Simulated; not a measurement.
# BaS (P6_3/mmc, relaxed from the wurtzite prototype): independent-particle optics, part 3 of 3

Aim: the dielectric function of BaS (P6_3/mmc, relaxed from the wurtzite prototype) in the independent-particle picture, and how it depends on the functional and on the gap. Plan: HSE06 for the gap; optics with PBE on 6×6×4; optics with r2SCAN on 6×6×4; optics with PBE and scissors to the HSE06 gap on 6×6×4; optics with PBE with spin-orbit coupling on 6×6×4.

Plane waves, PAW; no local fields, no excitons; no spin-orbit coupling unless a run is so named. Earlier steps stand in the parts before.

## 6. Optics, PBE with spin-orbit coupling

Contents of input.yaml:

```yaml
crystal:
  lattice:
    - [5.3818569276, 0.0, 0.0]
    - [-2.6909284638, 4.6608248189, 0.0]
    - [0.0, 0.0, 6.3833272721]
  atoms:
    - { symbol: Ba, position: [0.3333333333, 0.6666666667, -0.0625] }
    - { symbol: Ba, position: [0.6666666667, 0.3333333333, 0.4375] }
    - { symbol: S, position: [0.3333333333, 0.6666666667, 0.4375] }
    - { symbol: S, position: [0.6666666667, 0.3333333333, 0.9375] }
kpoints:
  mp_grid: { grid: [6, 6, 4] }
hamiltonian:
  xc: pbe
scf:
  occupations: { method: fixed }
  n_extra_bands: 32
magnetization:
  noncollinear: true
  spin_orbit: true
output:
  optics: { e_range: [0, 15], de: 0.05, sigma: 0.1, bands: scf }
  write_density: true
  write_potential: true
  elf: true
  volumetric_format: npy
```

The run is started by

```
> dft run input.yaml --threads 4 --pin off --max-ram 3686MiB --backend cpu --events-out ev --progress --plain --runs-dir out
```

The program printed:

```text
Warning: RAYON_NUM_THREADS=4 ignored (pool sized by the plan → 4); use --threads N
scf.n_extra_bands = 32 over 32 filled bands (N_el = 32.0): the run solves 64 bands
Engine: dft, x86_64-unknown-linux-gnu
Pseudopotentials: kind: paw_fr
Pseudopotential: Ba, paw_fr, valence charge 10, recommended cutoff 420 eV (normal), Ba.paw#standard-fr
Pseudopotential: S, paw_fr, valence charge 6, recommended cutoff 420 eV (normal), S.paw#standard-fr
Functional definition: PBE
  parameter kappa = 0.804
  parameter beta = 0.06672455060314922
  exchange = pbe_x(kappa = kappa, mu = beta*pi^2/3)
  correlation = pbe_c(beta = beta)
non-collinear run that drives no moment, with spin-orbit: no starting moment large enough to seed its density (crystal.atoms[].spin), no starting occupations that ask for one, no magnetisation constraint and no magnetic field, so the semilocal B_xc is pinned to zero
Crystal: 4 atoms, lattice volume = 160.119 Å³
Basis set: ecut = 420 eV, 3087 PW (Γ)
Bands: 64, of which v1, the nominal top of the filled ones, is band 32 counted from 1 (31 counted from 0)
Symmetry: 24 space group operations + 24 with time reversal
Magnetic group: BNS 194.264 (UNI 1494), of the structure as read, at distance tolerance 5.4e-5 Å
k-points: 21 of 144
Projection manifold: j_resolved (fully-relativistic pseudo-atomic orbitals)
Non-local potential: Ba, projectors of the file, l = 0: 3, l = 1: 4, l = 2: 4, l = 3: 4
Non-local potential: S, projectors of the file, l = 0: 2, l = 1: 4, l = 2: 4
PAW form: soft (Blöchl's): semilocal exchange-correlation on the pseudo side does not see the compensation charge
PAW one-centre angular grid: Ba, 194 points (default); XC on 64 Gauss nodes
PAW one-centre angular grid: S, 110 points (default); XC on 64 Gauss nodes
Initial density: superposition of atomic densities (chi_scale 0.1, normalization cell, long waves kept (reshape's long-wave potential 0.00 eV rms))
Initial wavefunctions: pseudopotential atomic-orbital guess
Functional: x = pbe(κ = 0.804, μ = 0.2195149727645171), c = pbe(β = 0.06672455060314922)
SCF iter   1: F=—  HF=-13721.332742 eV  |F-HF|=—  |Δ(HF+E_count)|=         —  Δρ=2.08e-2  dr2=1.64e0  dr2_m=0.00e0 (ungated)  ethr=3.10e-3  |M|=0.00e0 ∫|m|=0.00e0 μB  |m|>n=0.0e0 m-floor=0.0e0 τ_xc=0.0e0  β_m=0.30  ⟨swp⟩=5.5  Hψ=2528  notcnv=0  defer=578
preconditioner: auto → Resta (q_TF=auto, 2.086 Å⁻¹)  ε∞=2.3  [insulator: Δε(μ)=2.435 eV  Ē_g=13.559 eV  n_scr=22 (ndim 8)  ℏωp=15.5 eV  f_vac=0.000  ε∞_Penn≈2.3]
spin=Noncollinear: Resta preconditioning applied to the charge; magnetization (m_x, m_y, m_z) channels mix plain (no charge-response kernel on spin).
SCF iter   2: F=—  HF=-13721.057934 eV  |F-HF|=—  |Δ(HF+E_count)|=   2.75e-1  Δρ=1.51e-2  dr2=9.19e-1  dr2_m=0.00e0 (ungated)  ethr=3.10e-3  |M|=0.00e0 ∫|m|=0.00e0 μB  |m|>n=0.0e0 m-floor=0.0e0 τ_xc=0.0e0  β_m=0.65  ⟨swp⟩=2.0  Hψ=832  notcnv=0  defer=562
SCF iter   3: F=—  HF=-13720.839895 eV  |F-HF|=—  |Δ(HF+E_count)|=   2.18e-1  Δρ=2.89e-3  dr2=2.07e-2  dr2_m=0.00e0 (ungated)  ethr=2.87e-3  |M|=0.00e0 ∫|m|=0.00e0 μB  |m|>n=0.0e0 m-floor=0.0e0 τ_xc=0.0e0  β_m=0.76  ⟨swp⟩=3.1  Hψ=797  notcnv=0  defer=570
SCF iter   4: F=—  HF=-13720.857684 eV  |F-HF|=—  |Δ(HF+E_count)|=   1.78e-2  Δρ=9.38e-4  dr2=3.54e-3  dr2_m=0.00e0 (ungated)  ethr=6.46e-5  |M|=0.00e0 ∫|m|=0.00e0 μB  |m|>n=0.0e0 m-floor=0.0e0 τ_xc=0.0e0  β_m=0.78  ⟨swp⟩=3.3  Hψ=604  notcnv=0  defer=588
SCF iter   5: F=—  HF=-13720.861446 eV  |F-HF|=—  |Δ(HF+E_count)|=   3.76e-3  Δρ=2.84e-4  dr2=1.89e-4  dr2_m=0.00e0 (ungated)  ethr=1.11e-5  |M|=0.00e0 ∫|m|=0.00e0 μB  |m|>n=0.0e0 m-floor=0.0e0 τ_xc=0.0e0  β_m=0.89  ⟨swp⟩=4.0  Hψ=674  notcnv=0  defer=588
SCF iter   6: F=—  HF=-13720.862269 eV  |F-HF|=—  |Δ(HF+E_count)|=   8.23e-4  Δρ=6.48e-5  dr2=1.07e-5  dr2_m=0.00e0 (ungated)  ethr=5.90e-7  |M|=0.00e0 ∫|m|=0.00e0 μB  |m|>n=0.0e0 m-floor=0.0e0 τ_xc=0.0e0  β_m=0.94  ⟨swp⟩=3.3  Hψ=735  notcnv=0  defer=588
SCF iter   7: F=—  HF=-13720.862353 eV  |F-HF|=—  |Δ(HF+E_count)|=   8.44e-5  Δρ=9.36e-6  dr2=1.68e-7  dr2_m=0.00e0 (ungated)  ethr=3.33e-8  |M|=0.00e0 ∫|m|=0.00e0 μB  |m|>n=0.0e0 m-floor=0.0e0 τ_xc=0.0e0  β_m=0.97  ⟨swp⟩=3.0  Hψ=809  notcnv=0  defer=584
SCF iter   8: F=—  HF=-13720.862397 eV  |F-HF|=—  |Δ(HF+E_count)|=   4.35e-5  Δρ=1.34e-6  dr2=4.17e-9  dr2_m=0.00e0 (ungated)  ethr=5.26e-10  |M|=0.00e0 ∫|m|=0.00e0 μB  |m|>n=0.0e0 m-floor=0.0e0 τ_xc=0.0e0  β_m=0.99  ⟨swp⟩=3.0  Hψ=1038  notcnv=0  defer=578
SCF iter   9: F=—  HF=-13720.862397 eV  |F-HF|=—  |Δ(HF+E_count)|=   1.83e-8  Δρ=2.34e-7  dr2=1.18e-10  dr2_m=0.00e0 (ungated)  ethr=1.30e-11  |M|=0.00e0 ∫|m|=0.00e0 μB  |m|>n=0.0e0 m-floor=0.0e0 τ_xc=0.0e0  β_m=0.99  ⟨swp⟩=2.0  Hψ=692  notcnv=0  defer=578
SCF iter  10: F=-13720.862397 eV  HF=-13720.862397 eV  |F-HF|=3.27e-11  |Δ(HF+E_count)|=  4.40e-10  Δρ=3.81e-8  dr2=3.27e-12  dr2_m=0.00e0 (ungated)  ethr=1.00e-12  |M|=0.00e0 ∫|m|=0.00e0 μB  |m|>n=0.0e0 m-floor=0.0e0 τ_xc=0.0e0  ⟨swp⟩=24.0  Hψ=6408  notcnv=0
SCF 1 converged in 10 iterations: F = -13720.862397 eV  dr2 = 3.27e-12
Optics k sum: 0 of 21 k-points
[...]
SCF converged after 10 iterations
Magnetization: |M| = 0.0000 μB,  M = (+0.0000, +0.0000, +0.0000) μB
Absolute magnetization: 0.0000 μB (∫|m|)
  site 0: m = (+0.0000, +0.0000, +0.0000) μB, |m| = 0.0000 μB  (R = 1.28 Å)
  site 1: m = (+0.0000, +0.0000, +0.0000) μB, |m| = 0.0000 μB  (R = 1.28 Å)
  site 2: m = (+0.0000, +0.0000, +0.0000) μB, |m| = 0.0000 μB  (R = 1.28 Å)
  site 3: m = (+0.0000, +0.0000, +0.0000) μB, |m| = 0.0000 μB  (R = 1.28 Å)
Free energy (F): -13720.862397 eV
Harris-Foulkes:  -13720.862397 eV  (|F-HF|=3.27e-11)
Internal energy: -13720.862397 eV  (E = F + TS)
E sigma→0 (E₀):  -13720.862397 eV
Fermi energy:    3.986152 eV
--- Per-component energies (eV) ---
  E_band       = -163.314902
  E_kinetic    = 552.044785
  E_local      = -1121.072565  (includes V_loc(G=0)·N_el)
  E_nonlocal   = 170.281702
  E_hartree    = 383.060737
  E_xc         = -532.634881
  E_vxc        = -448.795448  (∫ρ·V_xc dr)
  E_paw        = -11661.355487  (= ΣΔE_a)
  E_vpaw       = -81.894875  (= ΣTr[D̂ρ^β])
  E_aug_tail   = -0.000000  (compensation charges beyond the density's cutoff)
  E_ewald      = -1511.186688
  E_smearing   = -0.000000  (= −TS)
  E_closure    = 0.000000  (closes the sum)
  Σ components = -13720.862397   (vs F -13720.862397, Δ=0.00e0)
--- Band table (eV; the first three rows and the last of 21) ---
  k-point 0: bands = ["-22.1241", "-22.1241", "-22.0721", "-22.0721", "-8.8847", "-8.8847", "-8.6979", "-8.6979", "-6.9958", "-6.9958", "-6.8743", "-6.8743", "-6.6978", "-6.6978", "-6.6181", "-6.6181", "-6.2377", "-6.2377", "-6.1740", "-6.1740", "3.0817", "3.0817", "3.1156", "3.1156", "3.1221", "3.1221", "3.2246", "3.2246", "3.6336", "3.6336", "3.9862", "3.9862", "6.8039", "6.8039", "7.7048", "7.7048", "7.7470", "7.7470", "8.8703", "8.8703", "9.5278", "9.5278", "9.8052", "9.8052", "9.8441", "9.8441", "10.5147", "10.5147", "10.5885", "10.5885", "11.0930", "11.0930", "11.3472", "11.3472", "11.6290", "11.6290", "11.7004", "11.7004", "13.0715", "13.0715", "13.1172", "13.1172", "13.1410", "13.1410"]
  k-point 1: bands = ["-22.1163", "-22.1163", "-22.0796", "-22.0796", "-8.8795", "-8.8795", "-8.7475", "-8.7475", "-7.1261", "-7.1261", "-6.9477", "-6.9477", "-6.8484", "-6.8484", "-6.7236", "-6.7236", "-5.8832", "-5.8832", "-5.8322", "-5.8322", "3.0377", "3.0377", "3.0641", "3.0641", "3.0866", "3.0866", "3.1638", "3.1638", "3.2083", "3.2083", "3.3313", "3.3313", "7.1288", "7.1288", "8.2010", "8.2010", "8.2500", "8.2500", "8.7559", "8.7559", "9.9986", "9.9986", "10.0573", "10.0573", "10.0697", "10.0697", "10.5842", "10.5842", "10.6553", "10.6553", "11.4096", "11.4096", "11.4513", "11.4513", "11.9220", "11.9220", "11.9654", "11.9654", "11.9903", "11.9903", "12.5680", "12.5680", "13.0000", "13.0000"]
  k-point 2: bands = ["-22.0978", "-22.0978", "-22.0978", "-22.0978", "-8.8361", "-8.8361", "-8.8361", "-8.8361", "-7.1644", "-7.1644", "-7.1644", "-7.1644", "-6.7859", "-6.7859", "-6.7859", "-6.7859", "-5.6064", "-5.6064", "-5.6064", "-5.6064", "2.8112", "2.8112", "2.8112", "2.8112", "3.0155", "3.0155", "3.0155", "3.0155", "3.0792", "3.0792", "3.0792", "3.0792", "7.7977", "7.7977", "7.7977", "7.7977", "9.4338", "9.4338", "9.4338", "9.4338", "9.4969", "9.4969", "9.4969", "9.4969", "10.6899", "10.6899", "10.6899", "10.6899", "10.7805", "10.7805", "10.7805", "10.7805", "12.1784", "12.1784", "12.1784", "12.1784", "12.2036", "12.2036", "12.2036", "12.2036", "12.2429", "12.2429", "12.2429", "12.2429"]
  k-point 20: bands = ["-22.0930", "-22.0930", "-22.0929", "-22.0929", "-9.0305", "-9.0305", "-8.8818", "-8.8818", "-7.6710", "-7.6710", "-7.1707", "-7.1707", "-6.8634", "-6.8634", "-6.6553", "-6.6553", "-5.2322", "-5.2322", "-5.0287", "-5.0287", "2.5071", "2.5071", "2.5193", "2.5193", "3.1768", "3.1768", "3.2059", "3.2059", "3.5415", "3.5415", "3.6313", "3.6313", "7.3802", "7.3802", "7.4215", "7.4215", "8.9085", "8.9085", "8.9618", "8.9618", "10.0803", "10.0803", "10.1331", "10.1331", "10.1460", "10.1460", "10.2669", "10.2669", "10.7877", "10.7877", "10.8949", "10.8949", "11.5998", "11.5998", "11.6027", "11.6027", "12.3940", "12.3940", "12.4612", "12.4612", "13.0688", "13.0688", "13.1150", "13.1150"]
```

Run time: 1.8 min. Hardware: 4 threads of AMD EPYC 9R45 (Zen 5), shared host; peak memory 1.5 GiB.

From the head of optics.tsv:

```
# eps_inf(xx yy zz) = 3.897975 3.897975 4.188777
# eps_inf_bands = summed_by_request
# eps_inf_summed_bands(xx yy zz) = 3.897975 3.897975 4.188777
# eps2_relative_error = 0.0036
# eps_inf_relative_error = 0.0037
# f_sum_n_eff(xx yy zz) = 21.044274 21.044274 21.995161 of n_electrons = 32.000000
# n_bands = 64
# valid_up_to_ev = 8.183842
# least_direct_gap_ev = 2.649547e0 at k(fractional) = 0.333333 0.333333 0.000000, k_point = 18, channel = 0, bands = 31 32 (counted from 0)
```

The dielectric function from optics.tsv (yy equals xx), one row in 3, cut at 8.2 eV, above which the bands summed leave lines out:

```
E (eV)  ε₂ xx  ε₂ zz  ε₁ xx  ε₁ zz
  2.45   0.00   0.00   4.75   5.49
  2.60   0.00   0.14   4.94   6.05
  2.75   0.02   0.88   5.21   6.43
  2.90   0.17   1.49   5.59   6.30
  3.05   0.49   1.87   5.81   6.09
  3.20   0.72   2.14   5.96   5.89
  3.35   0.93   2.39   6.22   5.73
  3.50   1.25   2.59   6.48   5.44
  3.65   1.56   2.56   6.90   5.24
  3.80   2.46   2.59   7.55   5.27
  3.95   3.93   2.89   7.33   5.23
  4.10   4.83   2.89   6.56   4.74
  4.25   5.62   2.43   5.63   4.92
  4.40   5.79   2.60   4.09   5.45
  4.55   4.97   3.09   3.18   5.63
  4.70   4.33   3.43   2.92   5.56
  4.85   3.80   3.52   2.89   5.83
  5.00   3.40   4.66   3.00   6.18
  5.15   3.06   5.43   3.47   5.38
  5.30   3.35   5.65   3.86   4.85
  5.45   3.31   6.00   4.19   4.60
  5.60   3.86   6.73   5.04   3.94
  5.75   5.47   6.69   5.25   2.54
  5.90   6.71   5.93   4.09   1.95
  6.05   6.82   5.16   2.76   2.03
  6.20   6.54   4.81   2.07   2.89
  6.35   6.56   6.70   1.79   3.59
  6.50   6.96   7.53   1.30   1.93
  6.65   7.20   7.85  -0.18   0.78
  6.80   6.34   7.33  -1.04  -1.17
  6.95   5.62   5.86  -1.46  -1.70
  7.10   5.38   5.02  -1.92  -1.79
  7.25   4.58   3.99  -2.95  -1.64
  7.40   3.05   3.94  -2.88  -0.40
  7.55   2.23   5.56  -2.51  -1.15
  7.70   1.46   4.33  -1.85  -3.07
  7.85   1.27   2.68  -1.01  -2.76
  8.00   1.54   2.10  -0.40  -2.05
  8.15   2.08   1.86  -0.35  -1.54
```

Tallest peaks of ε₂ in the range shown (mean of the periodic axes): 4.7 at 4.35 eV, 6.5 at 5.95 eV, 7.5 at 6.60 eV.

## 7. The levels side by side

```tsv
level	mesh	least direct gap on the mesh (eV)	ε∞	tallest peak of ε₂	time
PBE	6×6×4	2.67	4.25 (xx, yy), 4.47 (zz)	7.5 at 6.60 eV	20 s
r2SCAN	6×6×4	3.02	3.92 (xx, yy), 4.03 (zz)	6.8 at 7.25 eV	28 s
PBE + 0.92 eV scissors	6×6×4	3.59	3.83 (xx, yy), 4.00 (zz)	7.5 at 7.55 eV	20 s
PBE with spin-orbit coupling	6×6×4	2.65	3.90 (xx, yy), 4.19 (zz)	7.5 at 6.60 eV (complete to 8.2 eV)	1.8 min
```

## 8. Outcome

The summary covers parts 1 to 3.

| quantity | value |
| --- | --- |
| ε∞, PBE | 4.25 (xx, yy), 4.47 (zz) |
| ε∞, r2SCAN | 3.92 (xx, yy), 4.03 (zz) |
| ε∞, PBE + 0.92 eV scissors | 3.83 (xx, yy), 4.00 (zz) |
| ε∞, PBE with spin-orbit coupling | 3.90 (xx, yy), 4.19 (zz) |
| tallest peak of ε₂, PBE | 7.5 at 6.60 eV |
| tallest peak of ε₂, r2SCAN | 6.8 at 7.25 eV |
| tallest peak of ε₂, PBE + 0.92 eV scissors | 7.5 at 7.55 eV |
| tallest peak of ε₂, PBE with spin-orbit coupling | 7.5 at 6.60 eV (complete to 8.2 eV) |
| HSE06 direct gap | 3.59 eV |

In words: From PBE with spin-orbit coupling to PBE + 0.92 eV scissors the direct gap grows from 2.65 to 3.59 eV, and ε∞ goes from 3.99 to 3.89 (mean of the axes); the spin-orbit run sums fewer bands, so its ε∞ isn't like for like. Spin-orbit coupling moves the direct gap by -0.02 eV; ε∞ doesn't compare between these two runs, as the bands summed differ. The response is anisotropic: with PBE ε∞ is 4.25 (xx, yy), 4.47 (zz). Local fields and excitons are left out: both change ε∞, and without excitons the onset lacks its lines.
